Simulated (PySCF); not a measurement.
# One shape, several levels: GeH4 (germane)

We compute a comparison of 6 runs (MP2/STO-6G, BCCD(T)/STO-6G, QCISD(T)/STO-6G, CISD/STO-6G, CCSD(T)/STO-6G, FCI/STO-6G) of GeH4 (germane). Input form: a Python script.

The results are computed with PySCF 2.14.0.

## (1) The structure to begin with

GeH4: 5 atoms, total charge 0, spin state singlet. As SMILES, `[GeH4]`. The Ge1–H5 distance was set to 3.375 Å, away from the relaxed value. At this shape the atoms don't form one bonded unit as the SMILES string has it.

Bond lengths: Ge1–H2 1.534 Å, Ge1–H3 1.534 Å, Ge1–H4 1.534 Å. Angles: H2–Ge1–H3 109.5°, H2–Ge1–H4 109.5°, H3–Ge1–H4 109.5°.

## (2) The energy at MP2/STO-6G (run 1)

Contents of run.py:

```python
from pyscf import gto, mp

mol = gto.M(
    atom=[
    ('Ge', (-0.503529, -1.746221, 0.292914)),
    ('H', (0.644471, -2.502621, 0.973514)),
    ('H', (-1.742429, -1.776321, 1.197114)),
    ('H', (-0.832829, -2.415421, -1.047686)),
    ('H', (0.419800, 1.455400, -0.244100)),
],
    verbose=3,
    charge=0,
    basis='sto-6g',
    max_memory=1860,
)

myscf = mol.RHF()
myscf.conv_tol = 1e-10
myscf.kernel()
if not myscf.converged:
    myscf = myscf.newton().run(myscf.mo_coeff, myscf.mo_occ)

pt = mp.MP2(myscf, frozen=9).run()
e_tot = pt.e_tot
print(f'total energy: {e_tot:.8f} hartree')
```

Command:

```
$ OMP_NUM_THREADS=1 python run.py
```

Output:

```text
converged SCF energy = -2066.28213035249
E(RMP2) = -2066.41683874802  E_corr = -0.134708395530542
E(SCS-RMP2) = -2066.44218483695  E_corr = -0.160054484452704
total energy: -2066.41683875 hartree
```

It took 1.2 s on 1 thread of Arm Neoverse V1, shared host; peak memory 0.12 GiB.

## (3) A single-point energy at BCCD(T)/STO-6G (run 2)

Contents of job.py:

```python
from pyscf import gto, scf, cc
from pyscf.cc.bccd import bccd_kernel_

mol = gto.Mole()
mol.atom = '''
Ge    -0.951532    -3.299879     0.553527
H      1.217874    -4.729268     1.839675
H     -3.292714    -3.356760     2.262218
H     -1.573819    -4.564484    -1.979840
H      0.793307     2.750307    -0.461282
'''
mol.unit = 'bohr'
mol.max_memory = 1860
mol.verbose = 3
mol.basis = 'sto-6g'
mol.build()

mf = scf.RHF(mol)
mf.conv_tol = 1e-10
mf.kernel()
if not mf.converged:
    mf = mf.newton().run(mf.mo_coeff, mf.mo_occ)

mycc = cc.CCSD(mf, frozen=9).run()
mycc = bccd_kernel_(mycc, diis=True)
e_t = mycc.ccsd_t()
etot = mycc.e_tot + e_t
print('E(%s) = %.9f' % ('BCCD(T)', etot))
```

Command:

```
$ OMP_NUM_THREADS=1 python job.py
```

Output:

```text
converged SCF energy = -2066.2821303418
E(CCSD) = -2066.500588030686  E_corr = -0.2184576888824503
BCCD loop starts.

[... 25 lines left out ...]
CCSD converged
[... 25 lines left out ...]
CCSD converged
[... 22 lines left out ...]
CCSD converged
[... 3 lines left out ...]
******** <class 'pyscf.cc.ccsd.CCSD'> ********
CC2 = 0
CCSD nocc = 9, nmo = 13
frozen orbitals 9
max_cycle = 50
direct = 0
conv_tol = 1e-07
conv_tol_normt = 1e-05
diis_space = 6
diis_start_cycle = 0
diis_start_energy_diff = 1e+09
Init E_corr(CCSD) = -0.222246929674213
cycle = 1  E_corr(CCSD) = -0.222247134162063  dE = -2.0448785e-07  norm(t1,t2) = 2.48291e-05
cycle = 2  E_corr(CCSD) = -0.222247133783054  dE = 3.79009324e-10  norm(t1,t2) = 4.89247e-06
CCSD converged
E(CCSD) = -2066.500762522267  E_corr = -0.222247133783054
BCC iter:    3  E:   -2066.500762522267  dE:   -1.779e-07  |t1|:    1.410e-06
CCSD(T) correction = -0.00404592124882696
E(BCCD(T)) = -2066.504808444
```

It took 1.6 s on 1 thread of Arm Neoverse V1, shared host; peak memory 0.1 GiB.

Runs 3 to 5 aren't shown in full; the table further down has their settings and results.

## (4) The energy at FCI/STO-6G (run 6)

Contents of mol.xyz:

```xyz
5
GeH4
Ge    -0.503529    -1.746221     0.292914
H      0.644471    -2.502621     0.973514
H     -1.742429    -1.776321     1.197114
H     -0.832829    -2.415421    -1.047686
H      0.419800     1.455400    -0.244100
```

Contents of input.py:

```python
from pyscf import gto, mcscf
from pyscf import fci

system = gto.M(
    atom='mol.xyz',
    verbose=4,
    basis='sto-6g',
    charge=0,
    max_memory=1860,
)

mf = system.RHF()
mf.conv_tol = 1e-10
mf.kernel()
if not mf.converged:
    mf = mf.newton().run(mf.mo_coeff, mf.mo_occ)

cas = mcscf.CASCI(mf, mf.mo_coeff.shape[-1] - 9, (system.nelec[0] - 9, system.nelec[1] - 9))  # full CI above the frozen core
cas.fcisolver = fci.direct_spin0.FCI(system)  # even spin states alone
cas.kernel()
print('<S^2> = %.4f' % cas.fcisolver.spin_square(cas.ci, cas.ncas, cas.nelecas)[0])
e_final = cas.e_tot
print('E = %.10f Eh' % e_final)
```

Command:

```
$ OMP_NUM_THREADS=1 python input.py
```

Output:

```text
PySCF version 2.14.0

[... 59 lines left out ...]
converged SCF energy = -2066.28213035249
[... 1 line left out ...]
******** <class 'pyscf.mcscf.casci.CASCI'> ********
CAS (9e+9e, 13o), ncore = 9, nvir = 0
natorb = False
canonicalization = True
sorting_mo_energy = False
******** <class 'pyscf.fci.direct_spin0.FCISolver'> ********
max. cycles = 100
conv_tol = 1e-10
davidson only = False
linear dependence = 1e-14
level shift = 0.001
max iter space = 12
nroots = 1
pspace_size = 400
spin = None
Density matrix diagonal elements [1.99439916 1.99782034 1.99782073 1.99968806 1.99968796 1.98448757
 1.96955121 1.96954824 1.21876907 0.78434893 0.03167308 0.02610844
 0.02609722]
CASCI converged
CASCI E = -2066.50464977701  E(CI) = -111.054830576864  S^2 = 0.0000000
<S^2> = 0.0000
E = -2066.5046497770 Eh
```

Wall time 9.3 s (1 thread of Arm Neoverse V1, shared host); peak memory 0.23 GiB.

## (5) Overview of the runs

| run | level | energy (Eh) | dipole moment (D) of the reference | HOMO energy (eV) | LUMO energy (eV) | wall time |
| --- | --- | --- | --- | --- | --- | --- |
| 1 | MP2/STO-6G | -2066.416839 | 1.53 | -4.43 | 1.82 | 1.2 s |
| 2 | BCCD(T)/STO-6G | -2066.504808 | – | – | – | 1.6 s |
| 3 | QCISD(T)/STO-6G | -2066.504934 | 1.53 | -4.43 | 1.82 | 1.3 s |
| 4 | CISD/STO-6G | -2066.480584 | 1.53 | -4.43 | 1.82 | 1.3 s |
| 5 | CCSD(T)/STO-6G | -2066.505162 | 1.53 | -4.43 | 1.82 | 1.2 s |
| 6 | FCI/STO-6G | -2066.504650 | 1.53 | -4.43 | 1.82 | 9.3 s |

## (6) What came out

| quantity | value |
| --- | --- |
| run 6: total energy | -2066.50465 Eh |
| run 6: dipole moment (Hartree–Fock density) | 1.53 D |
| run 6: HOMO energy (Hartree–Fock orbitals) | -4.43 eV |
| run 6: LUMO energy (Hartree–Fock orbitals) | 1.82 eV |
| run 6: HOMO–LUMO gap (Hartree–Fock orbitals) | 6.25 eV |
| run 6: correlation energy (9 core orbitals frozen) | -222.5 mEh |

Against full CI in this basis: MP2 +87.8 mEh; BCCD(T) -0.2 mEh; QCISD(T) -0.3 mEh; CISD +24.1 mEh; CCSD(T) -0.5 mEh. In runs 3, 5 the T1 diagnostic is large, so a single reference may not serve. In runs 1, 2, 3, 4, 5, 6 the basis is minimal, so dipoles, gaps and forces are rough. All runs together took 16 s, the longest 9.3 s.
